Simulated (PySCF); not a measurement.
# Ways to converge the SCF of HgBr

Aim: find out which solver settings change the answer for HgBr.

Method: method and basis as typed in the scripts; program: PySCF 2.14.0.

4 further runs of the same task are left out: 1 for a known fault of the program, 3 that didn't finish.

## (1) Starting geometry

HgBr: 2 atoms, charge 0, spin multiplicity 2.

Bond lengths: Hg1–Br2 2.432 Å.

## (2) The base run

File input.py:

```python
from pyscf import gto, scf, mp

mol = gto.M(
    atom='Hg 0 0 0; Br 0 0 2.432',
    basis='crenbl',
    ecp={'Hg': 'crenbl', 'Br': 'crenbl'},
    charge=0,
    spin=1,
    symmetry=True,
    verbose=4,
)
mf = scf.UHF(mol)
mf.kernel()
mp.MP2(mf).kernel()
mf.dip_moment()
print('orbital energies (hartree):', [e[max(0, n-3):n+3].round(4) for e, n in zip(mf.mo_energy, mol.nelec)])
```

The run is started by

```
> OMP_NUM_THREADS=1 python input.py
```

The log of this run is left out.

Base result: E(SCF) = -305.778176 Eh, 12 cycles, E(MP2) − E(SCF) = -0.48325 Eh, ⟨S²⟩ = 0.767, μ = 3.62 D (of the SCF density).

The bond length is a typed value, not an optimised one.

## (3) Smearing width 0.05 hartree

Variant 1 changes smearing width: none → 0.05 hartree; step after the SCF: mp2 → none.

input.py: that of step 2 with these lines changed.

```diff
@@ -1,2 +1,2 @@
-from pyscf import gto, scf, mp
+from pyscf import gto, scf
 
@@ -12,4 +12,4 @@
 mf = scf.UHF(mol)
+mf = scf.addons.smearing_(mf, sigma=0.05, method='fermi')
 mf.kernel()
-mp.MP2(mf).kernel()
 mf.dip_moment()
```

The run is started by

```
> OMP_NUM_THREADS=1 python input.py
```

What it wrote:

```text
PySCF version 2.14.0

[INPUT] verbose = 4
[INPUT] num. atoms = 2
[INPUT] num. electrons = 37
[INPUT] charge = 0
[INPUT] spin (= nelec alpha-beta = 2S) = 1
[INPUT] symmetry True subgroup None
[INPUT] Mole.unit = angstrom
[INPUT] Symbol           X                Y                Z      unit          X                Y                Z       unit  Magmom
[INPUT]  1 Hg     0.000000000000   0.000000000000   0.000000000000 AA    0.000000000000   0.000000000000   0.000000000000 Bohr   0.0
[INPUT]  2 Br     0.000000000000   0.000000000000   2.432000000000 AA    0.000000000000   0.000000000000   4.595813934942 Bohr   0.0

nuclear repulsion = 73.9803666582237
point group symmetry = Coov
symmetry origin: [0.         0.         1.39872598]
symmetry axis x: [1. 0. 0.]
symmetry axis y: [0. 1. 0.]
symmetry axis z: [0. 0. 1.]
num. orbitals of irrep A1 = 24
num. orbitals of irrep E1x = 16
num. orbitals of irrep E1y = 16
num. orbitals of irrep E2x = 8
num. orbitals of irrep E2y = 8
number of shells = 24
number of NR pGTOs = 72
number of NR cGTOs = 72
basis = crenbl
ecp = {'Hg': 'crenbl', 'Br': 'crenbl'}

******** <class 'pyscf.scf.smearing.SmearingSymAdaptedUHF'> ********
method = SmearingSymAdaptedUHF
initial guess = minao
damping factor = 0
level_shift factor = 0
DIIS = <class 'pyscf.scf.diis.CDIIS'>
diis_start_cycle = 1
diis_space = 8
diis_damp = 0
SCF conv_tol = 1e-09
SCF conv_tol_grad = None
SCF max_cycles = 50
direct_scf = True
direct_scf_tol = 1e-13
number electrons alpha = 19  beta = 18
Freeze 0 electrons in irreps []
    37 free electrons in irreps A1 E1x E1y E2x E2y
Set gradient conv threshold to 3.16228e-05
init E= -250.964275011594
    sigma = 0.05  Optimized mu = -0.617663663305  entropy = 2.6899919863
    Total E(T) = -305.009210927773  Free energy = -305.143710527088  E0 = -305.076460727431
cycle= 1 E= -305.009210927773  delta_E=  -54  |g|= 2.68  |ddm|= 55.3
    sigma = 0.05  Optimized mu = -0.0678527140172  entropy = 2.88185788469
    Total E(T) = -305.121085321347  Free energy = -305.265178215581  E0 = -305.193131768464
cycle= 2 E= -305.121085321347  delta_E= -0.112  |g|= 2.01  |ddm|= 20.3
    sigma = 0.05  Optimized mu = -0.217059880859  entropy = 2.19177006906
    Total E(T) = -305.640679682447  Free energy = -305.7502681859  E0 = -305.695473934173
cycle= 3 E= -305.640679682447  delta_E= -0.52  |g|= 0.362  |ddm|= 7.74
    sigma = 0.05  Optimized mu = -0.188639512631  entropy = 1.8006504858
    Total E(T) = -305.681231957599  Free energy = -305.771264481889  E0 = -305.726248219744
cycle= 4 E= -305.681231957599  delta_E= -0.0406  |g|= 0.0598  |ddm|= 2.61
    sigma = 0.05  Optimized mu = -0.1765287597  entropy = 1.80438324668
    Total E(T) = -305.681854624691  Free energy = -305.772073787025  E0 = -305.726964205858
cycle= 5 E= -305.681854624691  delta_E= -0.000623  |g|= 0.0127  |ddm|= 0.255
    sigma = 0.05  Optimized mu = -0.173932572277  entropy = 1.76513772308
    Total E(T) = -305.683951915959  Free energy = -305.772208802113  E0 = -305.728080359036
cycle= 6 E= -305.683951915959  delta_E= -0.0021  |g|= 0.00815  |ddm|= 0.216
    sigma = 0.05  Optimized mu = -0.17240805664  entropy = 1.76467329823
    Total E(T) = -305.683996501425  Free energy = -305.772230166336  E0 = -305.728113333881
cycle= 7 E= -305.683996501425  delta_E= -4.46e-05  |g|= 0.00128  |ddm|= 0.0737
    sigma = 0.05  Optimized mu = -0.172747851963  entropy = 1.76512764679
    Total E(T) = -305.683974450926  Free energy = -305.772230833266  E0 = -305.728102642096
cycle= 8 E= -305.683974450926  delta_E= 2.21e-05  |g|= 0.000245  |ddm|= 0.00428
    sigma = 0.05  Optimized mu = -0.172746765148  entropy = 1.76547998961
    Total E(T) = -305.683956866314  Free energy = -305.772230865795  E0 = -305.728093866055
cycle= 9 E= -305.683956866314  delta_E= 1.76e-05  |g|= 5.36e-05  |ddm|= 0.000907
    sigma = 0.05  Optimized mu = -0.172754843953  entropy = 1.7655236125
    Total E(T) = -305.683954687661  Free energy = -305.772230868286  E0 = -305.728092777973
cycle= 10 E= -305.683954687661  delta_E= 2.18e-06  |g|= 1.12e-05  |ddm|= 0.000184
    sigma = 0.05  Optimized mu = -0.172755655296  entropy = 1.7655338686
    Total E(T) = -305.683954174989  Free energy = -305.772230868419  E0 = -305.728092521704
cycle= 11 E= -305.683954174989  delta_E= 5.13e-07  |g|= 2.8e-06  |ddm|= 0.000134
    sigma = 0.05  Optimized mu = -0.172755994762  entropy = 1.76553573613
    Total E(T) = -305.683954081619  Free energy = -305.772230868425  E0 = -305.728092475022
cycle= 12 E= -305.683954081619  delta_E= 9.34e-08  |g|= 5.18e-07  |ddm|= 1.95e-05
    sigma = 0.05  Optimized mu = -0.172756142566  entropy = 1.76553664487
    Total E(T) = -305.683954036185  Free energy = -305.772230868428  E0 = -305.728092452306
cycle= 13 E= -305.683954036185  delta_E= 4.54e-08  |g|= 1.34e-07  |ddm|= 6.21e-06
    sigma = 0.05  Optimized mu = -0.172756152199  entropy = 1.7655368488
    Total E(T) = -305.683954025986  Free energy = -305.772230868426  E0 = -305.728092447206
cycle= 14 E= -305.683954025986  delta_E= 1.02e-08  |g|= 3.3e-08  |ddm|= 1.53e-06
    sigma = 0.05  Optimized mu = -0.172756154699  entropy = 1.76553684296
    Total E(T) = -305.683954026278  Free energy = -305.772230868426  E0 = -305.728092447352
cycle= 15 E= -305.683954026278  delta_E= -2.92e-10  |g|= 1.12e-08  |ddm|= 6.15e-08
    sigma = 0.05  Optimized mu = -0.172756154723  entropy = 1.7655368302
    Total E(T) = -305.683954026916  Free energy = -305.772230868426  E0 = -305.728092447671
Extra cycle  E= -305.683954026916  delta_E= -6.38e-10  |g|= 6.76e-09  |ddm|= 1.15e-07
converged SCF energy = -305.683954026916  <S^2> = -1.0658141e-13  2S+1 = 1
Dipole moment(X, Y, Z, Debye):  0.00000,  0.00000, -3.35442
orbital energies (hartree): [array([-0.3962, -0.3962, -0.1771,  0.1508,  0.1508,  0.1958]), array([-0.4514, -0.3962, -0.3962, -0.1771,  0.1508,  0.1508])]
```

It took 1.1 s on 1 thread of Arm Neoverse V2, shared host.

Result: E(SCF) = -305.683954 Eh, 15 cycles, ⟨S²⟩ = 0.000, μ = 3.35 D.

Smearing with one chemical potential does not keep the typed spin. The energy is that at the smeared occupations, without the entropy term. Smearing with one chemical potential need not keep the typed spin, and ⟨S²⟩ has no meaning at fractional occupations. Both spins end with the same levels: the smearing has lost the typed open shell.

## (4) Convergence threshold 1e-05 hartree

Variant 2 changes convergence threshold: default → 1e-05 hartree.

input.py: that of step 2 with these lines changed.

```diff
@@ -12,2 +12,3 @@
 mf = scf.UHF(mol)
+mf.conv_tol = 1e-05
 mf.kernel()
```

The run is started by

```
> OMP_NUM_THREADS=1 python input.py
```

What it wrote, cut to the lines that bear on the results:

```text
[lines on the frontier levels of each cycle are left out]
[... 30 set-up lines left out, the same as in an earlier log ...]
******** <class 'pyscf.scf.uhf_symm.SymAdaptedUHF'> ********
method = SymAdaptedUHF
[... 7 set-up lines left out, the same as in an earlier log ...]
SCF conv_tol = 1e-05
[... 7 set-up lines left out, the same as in an earlier log ...]
Set gradient conv threshold to 0.00316228
init E= -250.964275011594

cycle= 1 E= -305.225133489903  delta_E= -54.3  |g|= 1.67  |ddm|= 56.7
cycle= 2 E= -305.537206338574  delta_E= -0.312  |g|= 0.968  |ddm|= 18.3
cycle= 3 E= -305.770028707469  delta_E= -0.233  |g|= 0.116  |ddm|= 6.51
cycle= 4 E= -305.776032326604  delta_E= -0.006  |g|= 0.0248  |ddm|= 1.38
cycle= 5 E= -305.777150283898  delta_E= -0.00112  |g|= 0.0141  |ddm|= 0.319
cycle= 6 E= -305.777959872862  delta_E= -0.00081  |g|= 0.00633  |ddm|= 0.442
cycle= 7 E= -305.778143142002  delta_E= -0.000183  |g|= 0.00267  |ddm|= 0.218
cycle= 8 E= -305.778173620401  delta_E= -3.05e-05  |g|= 0.000794  |ddm|= 0.104
cycle= 9 E= -305.778175562839  delta_E= -1.94e-06  |g|= 0.000282  |ddm|= 0.0245
Extra cycle  E= -305.778175689458  delta_E= -1.27e-07  |g|= 0.000158  |ddm|= 0.00323
converged SCF energy = -305.778175689458  <S^2> = 0.76697265  2S+1 = 2.0169012

******** <class 'pyscf.mp.ump2.UMP2'> ********
nocc = (np.int64(19), np.int64(18)), nmo = (72, 72)
E(UMP2) = -306.26143454193  E_corr = -0.483258852471567
E(SCS-UMP2) = -306.219982701076  E_corr = -0.441807011617781
E_corr(same-spin) = -0.159350320786268
E_corr(oppo-spin) = -0.323908531685299
Dipole moment(X, Y, Z, Debye):  0.00000,  0.00000, -3.62080
orbital energies (hartree): [array([-0.3976, -0.3976, -0.3287,  0.1323,  0.1323,  0.1784]), array([-0.4252, -0.3893, -0.3893, -0.0171,  0.1751,  0.1751])]
```

It took 1.6 s on 1 thread of Arm Neoverse V2, shared host.

This run: E(SCF) = -305.778176 Eh (no change), 9 cycles, E(MP2) − E(SCF) = -0.48326 Eh, ⟨S²⟩ = 0.767, μ = 3.62 D (of the SCF density).

## (5) Initial guess hcore

Variant 3 changes initial guess: minao → hcore.

input.py: that of step 2 with these lines changed.

```diff
@@ -12,2 +12,3 @@
 mf = scf.UHF(mol)
+mf.init_guess = 'hcore'
 mf.kernel()
```

The run is started by

```
> OMP_NUM_THREADS=1 python input.py
```

What it wrote:

```text
[lines on the frontier levels of each cycle are left out]
[... 32 set-up lines left out, the same as in an earlier log ...]
initial guess = hcore
[... 15 set-up lines left out, the same as in an earlier log ...]
Initial guess from hcore.
[... 1 set-up line left out, the same as in an earlier log ...]
[... 1 set-up line left out, the same as in an earlier log ...]
[... 1 set-up line left out, the same as in an earlier log ...]
[... 1 set-up line left out, the same as in an earlier log ...]
[... 1 set-up line left out, the same as in an earlier log ...]
[... 1 set-up line left out, the same as in an earlier log ...]
init E= -245.236418581478
cycle= 1 E= -167.999887639197  delta_E= 77.2  |g|=  5.8  |ddm|= 58.6
cycle= 2 E= -156.509399744534  delta_E= 11.5  |g|= 26.4  |ddm|= 33.5
cycle= 3 E= -162.914356105588  delta_E= -6.4  |g|=   24  |ddm|= 0.697
cycle= 4 E= -175.67678500851  delta_E= -12.8  |g|= 18.5  |ddm|= 2.05
cycle= 5 E= -179.334318400273  delta_E= -3.66  |g|= 17.4  |ddm|= 2.23
cycle= 6 E= -182.590695212484  delta_E= -3.26  |g|= 16.8  |ddm|= 2.08
cycle= 7 E= -186.590683981092  delta_E=   -4  |g|= 16.4  |ddm|= 4.05
cycle= 8 E= -186.659730003618  delta_E= -0.069  |g|= 16.4  |ddm|= 0.258
cycle= 9 E= -187.847164377498  delta_E= -1.19  |g|= 16.1  |ddm|= 0.871

cycle= 10 E= -122.764650188318  delta_E= 65.1  |g|= 10.1  |ddm|=  179

cycle= 11 E= -295.959932636787  delta_E= -173  |g|= 5.32  |ddm|=  184
cycle= 12 E= -304.574905094817  delta_E= -8.61  |g|= 2.24  |ddm|= 13.4
cycle= 13 E= -305.435549106786  delta_E= -0.861  |g|= 1.06  |ddm|= 13.1
cycle= 14 E= -305.765245476039  delta_E= -0.33  |g|= 0.0872  |ddm|= 5.45
cycle= 15 E= -305.775670713854  delta_E= -0.0104  |g|= 0.0419  |ddm|= 0.942
cycle= 16 E= -305.777463893386  delta_E= -0.00179  |g|= 0.0156  |ddm|= 0.395
cycle= 17 E= -305.778027559218  delta_E= -0.000564  |g|= 0.00614  |ddm|= 0.284
cycle= 18 E= -305.778136930766  delta_E= -0.000109  |g|= 0.00279  |ddm|= 0.129
cycle= 19 E= -305.778170042733  delta_E= -3.31e-05  |g|= 0.00108  |ddm|= 0.097
cycle= 20 E= -305.778175310091  delta_E= -5.27e-06  |g|= 0.000334  |ddm|= 0.0435
cycle= 21 E= -305.778175765102  delta_E= -4.55e-07  |g|= 7.03e-05  |ddm|= 0.0135
cycle= 22 E= -305.778175775099  delta_E= -1e-08  |g|= 1.96e-05  |ddm|= 0.000933
cycle= 23 E= -305.77817577556  delta_E= -4.61e-10  |g|= 8.03e-06  |ddm|= 0.000147
Extra cycle  E= -305.778175775645  delta_E= -8.48e-11  |g|= 4.13e-06  |ddm|= 5.71e-05
converged SCF energy = -305.778175775645  <S^2> = 0.76685924  2S+1 = 2.0167888

******** <class 'pyscf.mp.ump2.UMP2'> ********
nocc = (np.int64(19), np.int64(18)), nmo = (72, 72)
E(UMP2) = -306.26142130258  E_corr = -0.483245526934793
E(SCS-UMP2) = -306.219970086534  E_corr = -0.441794310888792
E_corr(same-spin) = -0.159346524730338
E_corr(oppo-spin) = -0.323899002204455
Dipole moment(X, Y, Z, Debye):  0.00000,  0.00000, -3.62381
orbital energies (hartree): [array([-0.3976, -0.3976, -0.3287,  0.1322,  0.1322,  0.1784]), array([-0.4252, -0.3893, -0.3893, -0.0171,  0.1751,  0.1751])]
```

Run time: 2.1 s. Hardware: 1 thread of Arm Neoverse V2, shared host.

This run: E(SCF) = -305.778176 Eh (no change), 23 cycles, E(MP2) − E(SCF) = -0.48325 Eh, ⟨S²⟩ = 0.767, μ = 3.62 D (of the SCF density).

## (6) Side by side

| run | E(SCF) (hartree) | from base (eV) | cycles | gap, α spin (eV) | SCF dipole (D) | after the SCF |
| --- | --- | --- | --- | --- | --- | --- |
| base | -305.778176 | 0 | 12 | 12.54 | 3.62 | MP2 correlation -13.150 eV |
| smearing width 0.05 hartree | -305.683954 | not comparable | 15 | n/a | 3.35 | n/a |
| convergence threshold 1e-05 hartree | -305.778176 | 0.0000 | 9 | 12.54 | 3.62 | MP2 correlation -13.150 eV |
| initial guess hcore | -305.778176 | 0.0000 | 23 | 12.54 | 3.62 | MP2 correlation -13.150 eV |

Wall time on 1 thread of Arm Neoverse V2, shared host, start-up included: base 1.7 s; smearing width 0.05 hartree 1.1 s; convergence threshold 1e-05 hartree 1.6 s; initial guess hcore 2.1 s.

Distance from each run's final energy (log10 hartree) by cycle:

| run | cycle 1 | cycle 2 | cycle 3 | cycle 5 | cycle 8 | cycle 12 |
| --- | --- | --- | --- | --- | --- | --- |
| base | -0.3 | -0.6 | -2.1 | -3.0 | -5.7 | -10.3 |
| smearing width 0.05 hartree | -0.2 | -0.2 | -1.4 | -2.7 | -4.7 | -7.3 |
| convergence threshold 1e-05 hartree | -0.3 | -0.6 | -2.1 | -3.0 | -5.7 | done |
| initial guess hcore | 2.1 | 2.2 | 2.2 | 2.1 | 2.1 | 0.1 |

What this shows: The SCF energy stays the same, to the digits that matter, with convergence threshold 1e-05 hartree or initial guess hcore. The base needs 12 cycles and the run with initial guess hcore needs 23.
